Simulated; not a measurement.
# Cd4Te3Se: the cost of one run

Computed with an electronic-structure code (DFT PBE, scalar-relativistic, plane waves, PAW, unless a step's input says otherwise).

## (1) The starting structure

It takes space group P3m1 (No. 156, trigonal). Conventional cell: a = 4.605 Å, b = 4.605 Å, c = 15.072 Å, α = 90.00°, β = 90.00°, γ = 120.00°. Cd (site symmetry 3m) has 3 Se at 2.76 Å and 1 Te at 2.87 Å in its first shell of neighbours. Cd (site symmetry 3m) has 4 Te at 2.84 to 2.86 Å in its first shell of neighbours. Cd (site symmetry 3m) is surrounded by 1 Se at 2.69 Å and 3 Te at 2.84 Å. Around Te (site symmetry 3m) lie 4 Cd at 2.84 to 2.87 Å. Te (site symmetry 3m) is surrounded by 4 Cd at 2.84 to 2.86 Å. Se (site symmetry 3m) is surrounded by 4 Cd at 2.69 to 2.76 Å.

Coordinates:

```cif
data_structure
_symmetry_space_group_name_H-M 'P3m1'
_symmetry_Int_Tables_number 156
_cell_length_a 4.6046
_cell_length_b 4.6046
_cell_length_c 15.0715
_cell_angle_alpha 90.000
_cell_angle_beta 90.000
_cell_angle_gamma 120.000
_cell_volume 276.73
loop_
_atom_site_label
_atom_site_type_symbol
_atom_site_symmetry_multiplicity
_atom_site_Wyckoff_symbol
_atom_site_fract_x
_atom_site_fract_y
_atom_site_fract_z
_atom_site_occupancy
Cd1 Cd 1 c 0.66667 0.33333 0.23933 1
Cd2 Cd 1 c 0.66667 0.33333 0.75405 1
Cd3 Cd 1 b 0.33333 0.66667 0.49691 1
Cd4 Cd 1 b 0.33333 0.66667 0.01108 1
Te1 Te 1 c 0.66667 0.33333 0.42998 1
Te2 Te 1 c 0.66667 0.33333 0.94400 1
Te3 Te 1 b 0.33333 0.66667 0.68695 1
Se1 Se 1 b 0.33333 0.66667 0.18942 1
```

It is the end of an earlier relaxation with the same method, from a generated guess; it is a trial structure. At a tolerance of 0.02 Å it has space group P3m1 (No. 156); it has 34.59 Å³/atom, an uncorrected energy of -0.49 eV/atom over the elements and, on its mesh, gap 0.32 eV.

## (2) Seeking the band edges over the whole zone

Contents of input.yaml:

```yaml
crystal:
  lattice:
    - [4.6045501233, 2.89e-08, 0.0]
    - [-2.3022750867, 3.9876573654, 0.0]
    - [0.0, 0.0, 15.0715027]
  atoms:
    - { symbol: Cd, position: [0.6666666667, 0.3333333333, 0.239329] }
    - { symbol: Cd, position: [0.6666666667, 0.3333333333, 0.754046] }
    - { symbol: Cd, position: [0.3333333333, 0.6666666667, 0.496909] }
    - { symbol: Cd, position: [0.3333333333, 0.6666666667, 0.011085] }
    - { symbol: Te, position: [0.6666666667, 0.3333333333, 0.429983] }
    - { symbol: Te, position: [0.6666666667, 0.3333333333, 0.943999] }
    - { symbol: Te, position: [0.3333333333, 0.6666666667, 0.686951] }
    - { symbol: Se, position: [0.3333333333, 0.6666666667, 0.189417] }
basis:
  ecutwfc: 420
kpoints:
  mp_grid: { grid: [12, 12, 4] }
  band_path: { path: [VBM, CBM], npoints: 2 }
hamiltonian:
  xc: pbe
scf:
  occupations: { method: gaussian, width: 0.02 }
output:
  forces: false
  stress: false
  eigenvalues: true
checkpoint:
  read: start.run
  write: ck
  compress: false
  write_wavefunctions: false
  write_every: 100000
```

Run with:

```sh
$ dft run input.yaml --threads 4 --pin off --max-ram 8192MiB --backend cpu --events-out ev --progress --plain --runs-dir out
```

What time and memory should one allow on 4 threads of Intel Xeon Platinum 8259CL at 2.50GHz (Skylake/Cascade Lake), shared host?

About 70 s, with a peak of 1.5 GiB.
